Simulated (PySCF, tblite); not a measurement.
# C6H14F3P: geometry, infrared bands and NMR shifts

What infrared bands and NMR shifts should C6H14F3P (`CC[P@TB20](C)(C)(C)C(F)(F)F`) show?

Computed with tblite 0.8.0 and PySCF 2.14.0, with density-fitted response routines of our own, on a single molecule in the gas phase. Atoms count from 0, in the outputs and in this text.

## Step 1: The starting structure

24 atoms, charge 0, multiplicity 1; geometry from: force field or distance geometry start.

Bonds of the start (Å): C0–C1 1.51, C1–P2 1.78, P2–C3 1.81, P2–C4 1.80, P2–C5 1.84, P2–C6 1.80, C6–F7 1.39, C6–F8 1.38, C6–F9 1.36, C0–H10 1.10, C0–H11 1.11, C0–H12 1.10, C1–H13 1.12, C1–H14 1.11, C3–H15 1.12, C3–H16 1.11, C3–H17 1.11, C4–H18 1.11, C4–H19 1.12, C4–H20 1.12, C5–H21 1.12, C5–H22 1.13, C5–H23 1.11.

## Step 2: Relaxing the molecule with GFN2-xTB

The job: settings as JSON, then the geometry in Å.

```
{"job": {"kind": "relax", "xc": "GFN2-xTB", "basis": "xTB"}, "charge": 0, "multiplicity": 1}
C      2.408100     0.133100    -0.156400
C      1.277600    -0.614700     0.512300
P     -0.353300    -0.053700     0.061200
C     -1.176900    -1.487300     0.797900
C     -0.141100     1.393600     1.110500
C     -1.967200     0.654400    -0.458500
C      0.054600    -0.157700    -1.688500
F      0.717400    -1.366700    -1.859500
F     -1.101700    -0.235900    -2.446200
F      0.756400     0.907800    -2.164700
H      2.162800     1.184400    -0.370100
H      3.292100     0.040700     0.510400
H      2.688800    -0.358900    -1.100200
H      1.405100    -0.431900     1.613800
H      1.320600    -1.706300     0.301000
H     -2.265200    -1.505400     0.553900
H     -0.763300    -2.450200     0.436200
H     -1.103800    -1.386200     1.903500
H      0.437400     2.211600     0.638600
H      0.380900     1.070300     2.047200
H     -1.151100     1.765600     1.431500
H     -1.868400     1.262500    -1.389600
H     -2.349300     1.342500     0.350400
H     -2.672200    -0.191700    -0.627100
```

Started as:

```
$ OMP_NUM_THREADS=1 python probes_run.py task.json out
```

This one command runs all jobs of the session in turn.

**Question.** This job is followed by: GFN2-xTB harmonic vibrations, gas phase; GIAO PBE0/pcSseg-1 NMR shielding, non-relativistic, gas phase. What will the session give for the following? strongest single infrared mode (GFN2-xTB); zero-point energy (GFN2-xTB); ¹³C shifts against TMS (PBE0/pcSseg-1); ¹H shifts against TMS (PBE0/pcSseg-1, means over atoms taken as alike); ³¹P shifts against H3PO4 (PBE0/pcSseg-1); ¹⁹F shifts against CFCl3 (PBE0/pcSseg-1, means over atoms taken as alike); surface potential, least and greatest.

**Answer**, as computed:

```
                                                                 quantity                                   value
                                strongest single infrared mode (GFN2-xTB)                    932 cm⁻¹, 195 km/mol
                                             zero-point energy (GFN2-xTB)                          118.5 kcal/mol
                                   ¹³C shifts against TMS (PBE0/pcSseg-1)  144.4, 30.5, 26.6, 21.8, 17.5, 9.9 ppm
   ¹H shifts against TMS (PBE0/pcSseg-1, means over atoms taken as alike)  2.33, 1.76, 1.67, 1.52, 1.40, 0.45 ppm
                                 ³¹P shifts against H3PO4 (PBE0/pcSseg-1)                              -134.8 ppm
¹⁹F shifts against CFCl3 (PBE0/pcSseg-1, means over atoms taken as alike)                               -94.0 ppm
                                    surface potential, least and greatest                      -1.10 V and 1.00 V
```

In words: The optimisation took 181 steps and gained 2.519 eV; among the close pairs (by a distance rule), P2–C6 changed most, from 1.800 to 2.090 Å. The lowest mode is imaginary (60i cm⁻¹), so the xTB geometry is not a minimum. The strongest single mode, at 932 cm⁻¹, is spread over many atoms; the largest shares are those of H16, H22. GFN2-xTB is a fitted tight-binding method: band positions and strengths are rough. Its intensities can rank the bands wrongly. At PBE0/pcSseg-1: The largest span, 325 ppm, is at P2, where the paramagnetic term is -505 ppm.

Cost: one of the runs behind this, the PBE0/pcSseg-1 NMR shielding run (24 atoms in its input), took 4.3 min (wall time) on one thread (processor not recorded).
